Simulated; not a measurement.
## CsH on several prototypes: a ranking of structure types by relaxed energy, step by step

With the program through its Python package.

Run as a notebook:

In [1]:
```python
import csv

import dft as az
import numpy as np
import spglib
```

In [2]:
```python
def nias(A, B, a):
    return (
        az.Lattice.from_parameters(a, a, 1.6 * a, alpha=90, beta=90, gamma=120)
        .space_group(194)
        .atom(A, [0, 0, 0])
        .atom(B, [1 / 3, 2 / 3, 0.25])
    )
```

In [3]:
```python
def zincblende(A, B, a):
    return (
        az.Lattice.fcc(a)
        .space_group(216)
        .atom(A, [0, 0, 0])
        .atom(B, [0.25, 0.25, 0.25])
        .primitive()
    )
```

In [4]:
```python
def cuau(first, second, a):
    return (
        az.Lattice.from_parameters(a, a, 1.35 * a, alpha=90, beta=90, gamma=90)
        .space_group(123)
        .atom(first, [0, 0, 0])
        .atom(second, [0.5, 0.5, 0.5])
    )
```

In [5]:
```python
def run_phase(name, crystal):
    calc = (
        crystal.calculation()
        .functional("pbe")
        .basis(18 * az.Ha)
        .kpoints(spacing=0.3)
        .occupations("gaussian", width=0.02)
        .stress()
        .band_table()
    )
    calc = calc.relax(force_tolerance=0.02, cell=True)
    return calc.run(threads=1)

def relaxed_twice(name, crystal):
    # the second pass draws mesh and plane waves anew for the relaxed cell
    first = run_phase(name, crystal)
    again = az.Crystal(lattice=az.Lattice.of(first.lattice.cell_ang))
    for site in first.report["lattice"]["sites"]:
        again = again.atom(site["symbol"], site["position_frac"])
    return run_phase(name, again)


def volume_per_atom(outcome):
    return abs(np.linalg.det(outcome.lattice.cell_ang)) / len(outcome.lattice.sites)
```

In [6]:
```python
def space_group(outcome):
    sites = outcome.report["lattice"]["sites"]
    kinds = sorted({site["symbol"] for site in sites})
    cell = (outcome.lattice.cell_ang, [site["position_frac"] for site in sites], [kinds.index(site["symbol"]) for site in sites])
    return spglib.get_spacegroup(cell, symprec=0.01)
```

In [7]:
```python
# a is a first guess in angstrom
phases = {}
phases["NiAs"] = nias("Cs", "H", 4.51)
phases["zincblende"] = zincblende("Cs", "H", 6.81)
phases["CuAu"] = cuau("Cs", "H", 3.63)

done = {}
for name, crystal in phases.items():
    done[name] = relaxed_twice(name, crystal)
    print(f"{name}: {done[name].report['energy_sigma0_ev']:.4f} eV, {len(done[name].lattice.sites)} atoms")

energy = {name: o.report["energy_sigma0_ev"] / len(o.lattice.sites) for name, o in done.items()}
lowest = min(energy.values())
rows = [(name, len(o.lattice.sites), 1000 * (energy[name] - lowest), volume_per_atom(o), space_group(o)) for name, o in done.items()]
rows.sort(key=lambda row: row[2])
with open("prototypes.csv", "w", newline="") as handle:
    writer = csv.writer(handle)
    writer.writerow(["phase", "atoms", "dE (meV/atom)", "V (A^3/atom)", "space group"])
    writer.writerows([round(v, 4) if isinstance(v, float) else v for v in row] for row in rows)
print(open("prototypes.csv").read())
```
```text
NiAs: -11373.7941 eV, 4 atoms
zincblende: -5686.8498 eV, 2 atoms
CuAu: -5686.8569 eV, 2 atoms
phase,atoms,dE (meV/atom),V (A^3/atom),space group
NiAs,4,0.0,33.3251,P6_3/mmc (194)
CuAu,2,20.093,28.5978,Pm-3m (221)
zincblende,2,23.6291,42.6658,F-43m (216)
```

By space group at the end of each run: P6_3/mmc (+0 meV an atom, 33.3 Å³), Pm-3m (+20 meV an atom, 28.6 Å³) and F-43m (+24 meV an atom, 42.7 Å³).

Notes:
- Absolute energies stand on the zero of these potentials, so only differences at equal settings mean something.
- The cells are built on prototypes, so most aren't the phase found in nature. Rows bear the name of their start, and a relaxation keeps or raises the symmetry. Differences under 10 to 15 meV an atom lie within the error of mesh and functional.
- Run time: 90 s on 1 thread of Arm Neoverse N1, with other jobs on the host, peak memory 0.46 GiB.
